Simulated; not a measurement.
# CHBClFOS with the probe H2: a probe moved round a molecule, part 2 of 2

Aim: map the energy of CHBClFOS (SMILES FC1(S)OB1Cl) with the probe H2 over two coordinates, and find its wells, ridges and stiffness.

RKS B3LYP-D4/def2-SVPD. The steps go on from the part before.

## 5. Grid point (1.18 Å, 0.59 Å)

The input, input.yaml:

```yaml
crystal:
  periodic: [false, false, false]
  atoms:
    - { symbol: F, position_ang: [1.147516, 1.335965, 0.336495] }
    - { symbol: C, position_ang: [0.610429, 0.105821, 0.132114] }
    - { symbol: S, position_ang: [1.827982, -1.215734, 0.244546] }
    - { symbol: O, position_ang: [-0.154694, 0.059557, -1.130977] }
    - { symbol: B, position_ang: [-0.889283, -0.055721, -0.016143] }
    - { symbol: Cl, position_ang: [-2.54195, -0.229888, 0.433965] }
    - { symbol: H, position_ang: [1.862712, -1.213249, 1.597171] }
    - { symbol: H, position_ang: [1.18, 0.59, 3.7] }
    - { symbol: H, position_ang: [1.18, 0.59, 4.460188] }
basis:
  gaussian: { orbitals: def2-SVPD }
hamiltonian:
  xc: { name: B3LYP }
  dispersion: d4
output:
  forces: true
```

On the command line:

```bash
$ dft run input.yaml --threads 1 --pin off --max-ram 2560MiB --backend cpu --events-out ev --progress --plain --runs-dir out
```

Output:

```text
Warning: RAYON_NUM_THREADS=1 ignored (pool sized by the plan → 1); use --threads N
Engine: dft, x86_64-unknown-linux-gnu
Functional definition: B3LYP
  parameter a0 = 0.2
  parameter ax = 0.72
  parameter ac = 0.81
  exchange = (1 - a0 - ax)*slater_x + ax*b88_x + a0*exact_x
  correlation = (1 - ac)*vwn_rpa_c + ac*lyp_c
1441 factors; their error is unknown
mean field evaluation 1: about -29868.9728 eV, gradient 4.8e1 eV
mean field evaluation 2: about -29855.6916 eV, gradient 9.6e1 eV
mean field evaluation 4: about -29873.1865 eV, gradient 5.3e0 eV
mean field evaluation 8: about -29873.2340 eV, gradient 2.7e-1 eV
mean field evaluation 16: about -29873.3596 eV, gradient 9.7e-4 eV
mean field -29873.35963738 eV, -1097.8257177833 hartree, gradient 3.1e-5 eV, S^2 0.000000; 0 other end points of the search recorded, 0 dependent functions left out
the calculation of the forces begins
reference -29873.35994545 eV, -1097.8257291045 hartree; 32, 32 occupied and 132, 132 virtual orbitals, 1441 factors
Total energy: -29873.68743395 eV, -1097.8377640850 hartree
Atom 0 at     1.147516     1.335965     0.336495 Å, force     0.004482     0.007439     0.005933 eV/Å
Atom 1 at     0.610429     0.105821     0.132114 Å, force    -0.010309    -0.010739    -0.006259 eV/Å
Atom 2 at     1.827982    -1.215734     0.244546 Å, force     0.003925     0.003163     0.008878 eV/Å
Atom 3 at    -0.154694     0.059557    -1.130977 Å, force     0.006018     0.000713     0.004877 eV/Å
Atom 4 at    -0.889283    -0.055721    -0.016143 Å, force    -0.006699     0.001257     0.007449 eV/Å
Atom 5 at    -2.541950    -0.229888     0.433965 Å, force     0.005562     0.000534    -0.000924 eV/Å
Atom 6 at     1.862712    -1.213249     1.597171 Å, force    -0.002166    -0.000959     0.003244 eV/Å
Atom 7 at     1.180000     0.590000     3.700000 Å, force    -0.004103     0.019087    -0.016683 eV/Å
Atom 8 at     1.180000     0.590000     4.460188 Å, force     0.003290    -0.020496    -0.006514 eV/Å
Dipole moment:    -0.147432    -0.187504     0.331626 e Å
```

Run time: 4.5 s. Hardware: 1 thread of AMD EPYC 9R45 (Zen 5), shared host; peak memory 0.46 GiB.

That is −25.1 meV from the zero.

## 6. Point (−2.95 Å, −1.77 Å)

input.yaml: that of step 5 with these lines changed.

```diff
@@ -10,4 +10,4 @@
     - { symbol: H, position_ang: [1.862712, -1.213249, 1.597171] }
-    - { symbol: H, position_ang: [1.18, 0.59, 3.7] }
-    - { symbol: H, position_ang: [1.18, 0.59, 4.460188] }
+    - { symbol: H, position_ang: [-2.95, -1.77, 3.7] }
+    - { symbol: H, position_ang: [-2.95, -1.77, 4.460188] }
 basis:
```

On the command line:

```bash
$ dft run input.yaml --threads 1 --pin off --max-ram 2560MiB --backend cpu --events-out ev --progress --plain --runs-dir out
```

Output:

```text
Warning: RAYON_NUM_THREADS=1 ignored (pool sized by the plan → 1); use --threads N
[... 7 set-up lines as earlier in the session ...]
1441 factors; their error is unknown
mean field evaluation 1: about -29868.9650 eV, gradient 4.8e1 eV
mean field evaluation 2: about -29855.6731 eV, gradient 9.6e1 eV
mean field evaluation 4: about -29873.1851 eV, gradient 5.3e0 eV
mean field evaluation 8: about -29873.2321 eV, gradient 2.7e-1 eV
mean field evaluation 16: about -29873.3572 eV, gradient 1.1e-3 eV
mean field -29873.35721656 eV, -1097.8256288197 hartree, gradient 3.7e-5 eV, S^2 0.000000; 0 other end points of the search recorded, 0 dependent functions left out
the calculation of the forces begins
reference -29873.35754373 eV, -1097.8256408430 hartree; 32, 32 occupied and 132, 132 virtual orbitals, 1441 factors
Total energy: -29873.67829403 eV, -1097.8374281992 hartree
Atom 0 at     1.147516     1.335965     0.336495 Å, force    -0.001363    -0.001835    -0.000144 eV/Å
Atom 1 at     0.610429     0.105821     0.132114 Å, force     0.001384     0.001304     0.002597 eV/Å
Atom 2 at     1.827982    -1.215734     0.244546 Å, force    -0.000863    -0.000019     0.000140 eV/Å
Atom 3 at    -0.154694     0.059557    -1.130977 Å, force    -0.005301    -0.000114     0.001256 eV/Å
Atom 4 at    -0.889283    -0.055721    -0.016143 Å, force     0.010303    -0.000378    -0.001902 eV/Å
Atom 5 at    -2.541950    -0.229888     0.433965 Å, force    -0.005906    -0.003361     0.007071 eV/Å
Atom 6 at     1.862712    -1.213249     1.597171 Å, force    -0.000778     0.000364    -0.000149 eV/Å
Atom 7 at    -2.950000    -1.770000     3.700000 Å, force     0.002243     0.003249    -0.011461 eV/Å
Atom 8 at    -2.950000    -1.770000     4.460188 Å, force     0.000281     0.000789     0.002590 eV/Å
Dipole moment:    -0.144901    -0.191332     0.324832 e Å
```

Run time: 4 s. Hardware: 1 thread of AMD EPYC 9R45 (Zen 5), shared host; peak memory 0.45 GiB.

On the map this point reads −15.9 meV.

## 7. Grid point (1.18 Å, 1.77 Å)

input.yaml: that of step 6 with these lines changed.

```diff
@@ -10,4 +10,4 @@
     - { symbol: H, position_ang: [1.862712, -1.213249, 1.597171] }
-    - { symbol: H, position_ang: [-2.95, -1.77, 3.7] }
-    - { symbol: H, position_ang: [-2.95, -1.77, 4.460188] }
+    - { symbol: H, position_ang: [1.18, 1.77, 3.7] }
+    - { symbol: H, position_ang: [1.18, 1.77, 4.460188] }
 basis:
```

On the command line:

```bash
$ dft run input.yaml --threads 1 --pin off --max-ram 2560MiB --backend cpu --events-out ev --progress --plain --runs-dir out
```

Output:

```text
Warning: RAYON_NUM_THREADS=1 ignored (pool sized by the plan → 1); use --threads N
[... 7 set-up lines as earlier in the session ...]
1441 factors; their error is unknown
mean field evaluation 1: about -29868.9740 eV, gradient 4.8e1 eV
mean field evaluation 2: about -29855.7082 eV, gradient 9.6e1 eV
mean field evaluation 4: about -29873.1893 eV, gradient 5.3e0 eV
mean field evaluation 8: about -29873.2351 eV, gradient 2.7e-1 eV
mean field evaluation 16: about -29873.3602 eV, gradient 1.0e-3 eV
mean field -29873.36016784 eV, -1097.8257372772 hartree, gradient 3.5e-5 eV, S^2 0.000000; 0 other end points of the search recorded, 0 dependent functions left out
the calculation of the forces begins
reference -29873.36048225 eV, -1097.8257488316 hartree; 32, 32 occupied and 132, 132 virtual orbitals, 1441 factors
Total energy: -29873.68219423 eV, -1097.8375715288 hartree
Atom 0 at     1.147516     1.335965     0.336495 Å, force     0.004924     0.014546     0.009732 eV/Å
Atom 1 at     0.610429     0.105821     0.132114 Å, force    -0.007315    -0.017576    -0.003472 eV/Å
Atom 2 at     1.827982    -1.215734     0.244546 Å, force     0.000925     0.005472     0.005483 eV/Å
Atom 3 at    -0.154694     0.059557    -1.130977 Å, force     0.004226     0.001002     0.002578 eV/Å
Atom 4 at    -0.889283    -0.055721    -0.016143 Å, force    -0.005083     0.002536     0.006303 eV/Å
Atom 5 at    -2.541950    -0.229888     0.433965 Å, force     0.004596     0.000166    -0.001171 eV/Å
Atom 6 at     1.862712    -1.213249     1.597171 Å, force    -0.001932     0.000024    -0.000860 eV/Å
Atom 7 at     1.180000     1.770000     3.700000 Å, force     0.001454     0.001523    -0.024565 eV/Å
Atom 8 at     1.180000     1.770000     4.460188 Å, force    -0.001794    -0.007692     0.005972 eV/Å
Dipole moment:    -0.146382    -0.190525     0.323928 e Å
```

It took 4.3 s on 1 thread of AMD EPYC 9R45 (Zen 5), shared host; peak memory 0.45 GiB.

On the map this point reads −19.8 meV.

## 8. The map

165 points were computed. Energies in meV, from molecule and probe far apart, each relaxed in its own basis (no counterpoise correction):

```tsv
y of the probe's H atom (Å) ↓, x of the probe's H atom (Å) →	−4.13	−3.54	−2.95	−2.36	−1.77	−1.18	−0.59	0.00	0.59	1.18	1.77	2.36	2.95	3.54	4.13
2.95	−6.6	−7.3	−7.9	−8.3	−8.6	−9.1	−10.0	−11.0	−11.8	−12.1	−11.6	−10.5	−9.1	−7.8	−6.6
2.36	−8.0	−9.4	−10.5	−11.1	−11.2	−11.5	−12.3	−13.9	−15.4	−15.9	−15.1	−13.3	−11.2	−9.3	−7.7
1.77	−10.0	−12.2	−13.9	−14.6	−14.7	−14.5	−15.1	−17.0	−19.1	−19.8	−18.7	−16.3	−13.5	−10.9	−8.8
1.18	−12.2	−14.8	−16.7	−17.7	−17.9	−17.7	−18.1	−19.8	−22.1	−23.1	−21.9	−19.3	−16.1	−12.9	−10.1
0.59	−13.7	−16.3	−18.3	−19.6	−20.1	−20.4	−20.7	−22.1	−24.3	−25.1	−23.7	−21.4	−18.5	−14.9	−11.4
0.00	−14.3	−16.7	−18.8	−20.5	−21.4	−21.9	−22.5	−23.6	−24.8	−24.2	−21.8	−20.2	−19.2	−16.4	−12.6
−0.59	−14.2	−16.6	−18.6	−20.4	−21.3	−21.6	−22.3	−23.3	−23.1	−19.9	−15.6	−15.0	−17.3	−16.7	−13.2
−1.18	−13.3	−15.8	−17.7	−19.2	−19.7	−19.8	−20.4	−21.6	−20.9	−15.9	−10.7	−11.1	−15.4	−16.1	−13.0
−1.77	−11.6	−14.1	−15.9	−17.0	−17.3	−17.0	−17.7	−19.7	−20.0	−16.3	−12.2	−13.3	−15.7	−15.3	−12.2
−2.36	−9.4	−11.4	−12.9	−13.8	−13.9	−13.8	−14.8	−17.2	−19.0	−18.2	−16.2	−15.9	−15.8	−13.8	−10.7
−2.95	−7.5	−8.7	−9.7	−10.4	−10.6	−10.8	−11.9	−14.0	−16.0	−16.7	−16.2	−15.2	−13.7	−11.3	−9.0
```

On the same grid, largest force on an atom (eV/Å):

| y of the probe's H atom (Å) ↓, x of the probe's H atom (Å) → | −4.13 | −3.54 | −2.95 | −2.36 | −1.77 | −1.18 | −0.59 | 0.00 | 0.59 | 1.18 | 1.77 | 2.36 | 2.95 | 3.54 | 4.13 |
| --- | --- | --- | --- | --- | --- | --- | --- | --- | --- | --- | --- | --- | --- | --- | --- |
| 2.95 | 0.004 | 0.005 | 0.006 | 0.006 | 0.006 | 0.007 | 0.009 | 0.012 | 0.015 | 0.016 | 0.015 | 0.013 | 0.010 | 0.008 | 0.006 |
| 2.36 | 0.006 | 0.008 | 0.009 | 0.009 | 0.009 | 0.009 | 0.012 | 0.016 | 0.020 | 0.021 | 0.020 | 0.017 | 0.014 | 0.011 | 0.008 |
| 1.77 | 0.009 | 0.011 | 0.012 | 0.012 | 0.011 | 0.011 | 0.013 | 0.018 | 0.023 | 0.025 | 0.024 | 0.021 | 0.018 | 0.013 | 0.010 |
| 1.18 | 0.011 | 0.012 | 0.011 | 0.011 | 0.012 | 0.013 | 0.015 | 0.018 | 0.023 | 0.025 | 0.026 | 0.024 | 0.021 | 0.016 | 0.012 |
| 0.59 | 0.011 | 0.013 | 0.015 | 0.016 | 0.012 | 0.013 | 0.016 | 0.018 | 0.022 | 0.026 | 0.028 | 0.026 | 0.023 | 0.019 | 0.015 |
| 0.00 | 0.011 | 0.015 | 0.018 | 0.019 | 0.015 | 0.014 | 0.019 | 0.020 | 0.023 | 0.030 | 0.034 | 0.031 | 0.026 | 0.021 | 0.016 |
| −0.59 | 0.011 | 0.015 | 0.018 | 0.019 | 0.015 | 0.016 | 0.020 | 0.021 | 0.024 | 0.033 | 0.038 | 0.037 | 0.029 | 0.021 | 0.016 |
| −1.18 | 0.012 | 0.012 | 0.015 | 0.016 | 0.015 | 0.017 | 0.019 | 0.019 | 0.023 | 0.032 | 0.033 | 0.037 | 0.030 | 0.023 | 0.015 |
| −1.77 | 0.010 | 0.012 | 0.012 | 0.013 | 0.015 | 0.017 | 0.018 | 0.019 | 0.023 | 0.032 | 0.036 | 0.035 | 0.026 | 0.022 | 0.015 |
| −2.36 | 0.008 | 0.011 | 0.012 | 0.013 | 0.013 | 0.014 | 0.015 | 0.019 | 0.021 | 0.025 | 0.027 | 0.025 | 0.024 | 0.018 | 0.012 |
| −2.95 | 0.006 | 0.007 | 0.009 | 0.009 | 0.010 | 0.011 | 0.013 | 0.016 | 0.018 | 0.019 | 0.021 | 0.021 | 0.018 | 0.014 | 0.010 |

The charge on the probe (e) at each point:

| y of the probe's H atom (Å) ↓, x of the probe's H atom (Å) → | −4.13 | −3.54 | −2.95 | −2.36 | −1.77 | −1.18 | −0.59 | 0.00 | 0.59 | 1.18 | 1.77 | 2.36 | 2.95 | 3.54 | 4.13 |
| --- | --- | --- | --- | --- | --- | --- | --- | --- | --- | --- | --- | --- | --- | --- | --- |
| 2.95 | 0.002 | 0.003 | 0.003 | 0.004 | 0.004 | 0.004 | 0.004 | 0.005 | 0.004 | 0.004 | 0.003 | 0.003 | 0.002 | 0.001 | 0.001 |
| 2.36 | 0.004 | 0.004 | 0.004 | 0.005 | 0.006 | 0.006 | 0.007 | 0.007 | 0.006 | 0.005 | 0.005 | 0.004 | 0.004 | 0.003 | 0.002 |
| 1.77 | 0.005 | 0.005 | 0.005 | 0.005 | 0.006 | 0.008 | 0.009 | 0.010 | 0.009 | 0.008 | 0.007 | 0.006 | 0.005 | 0.004 | 0.003 |
| 1.18 | 0.005 | 0.005 | 0.005 | 0.005 | 0.006 | 0.008 | 0.011 | 0.013 | 0.013 | 0.011 | 0.009 | 0.008 | 0.007 | 0.006 | 0.004 |
| 0.59 | 0.006 | 0.004 | 0.004 | 0.006 | 0.006 | 0.007 | 0.011 | 0.015 | 0.017 | 0.015 | 0.013 | 0.012 | 0.010 | 0.007 | 0.005 |
| 0.00 | 0.006 | 0.004 | 0.005 | 0.006 | 0.006 | 0.006 | 0.010 | 0.015 | 0.019 | 0.020 | 0.019 | 0.017 | 0.013 | 0.010 | 0.006 |
| −0.59 | 0.006 | 0.004 | 0.004 | 0.006 | 0.006 | 0.006 | 0.009 | 0.014 | 0.019 | 0.024 | 0.030 | 0.029 | 0.020 | 0.012 | 0.008 |
| −1.18 | 0.006 | 0.005 | 0.004 | 0.005 | 0.006 | 0.007 | 0.009 | 0.012 | 0.015 | 0.021 | 0.044 | 0.051 | 0.029 | 0.015 | 0.008 |
| −1.77 | 0.006 | 0.005 | 0.004 | 0.005 | 0.006 | 0.007 | 0.009 | 0.010 | 0.012 | 0.018 | 0.037 | 0.050 | 0.031 | 0.016 | 0.008 |
| −2.36 | 0.005 | 0.005 | 0.005 | 0.005 | 0.006 | 0.007 | 0.008 | 0.009 | 0.010 | 0.014 | 0.022 | 0.028 | 0.022 | 0.013 | 0.007 |
| −2.95 | 0.003 | 0.004 | 0.004 | 0.004 | 0.005 | 0.005 | 0.006 | 0.006 | 0.008 | 0.010 | 0.013 | 0.014 | 0.012 | 0.009 | 0.006 |

## 9. Outcome

This closing draws on all 2 parts.

| quantity | value |
| --- | --- |
| lowest point | (1.18 Å, 0.59 Å), −25.1 meV |
| highest computed point | (−4.13 Å, 2.95 Å), 18.5 meV above the lowest |
| largest force on an atom (eV/Å) | 0.004 at (−4.13 Å, 2.95 Å) to 0.038 at (1.77 Å, −0.59 Å); 0.026 at the lowest point |
| charge on the probe (e) | 0.001 at (3.54 Å, 2.95 Å) to 0.051 at (2.36 Å, −1.18 Å); 0.015 at the lowest point |
| time for the whole task | 13 min on 1 thread, shared host |

What this shows: The lowest computed point is at (1.18 Å, 0.59 Å), −25.1 meV from molecule and probe far apart, each relaxed in its own basis (no counterpoise correction). The grid is coarse, so the lowest point of the scanned range may lie between grid points; coordinates that were held can hide deeper minima. No other kind of well shows on this grid. The highest computed point, (−4.13 Å, 2.95 Å), lies 18.5 meV above the lowest. Near the minimum the curvatures are about 0.0041 and 0.012 eV/Å² along the soft and the stiff direction. No counterpoise correction was made, so wells between separate parts tend to come out somewhat too deep.
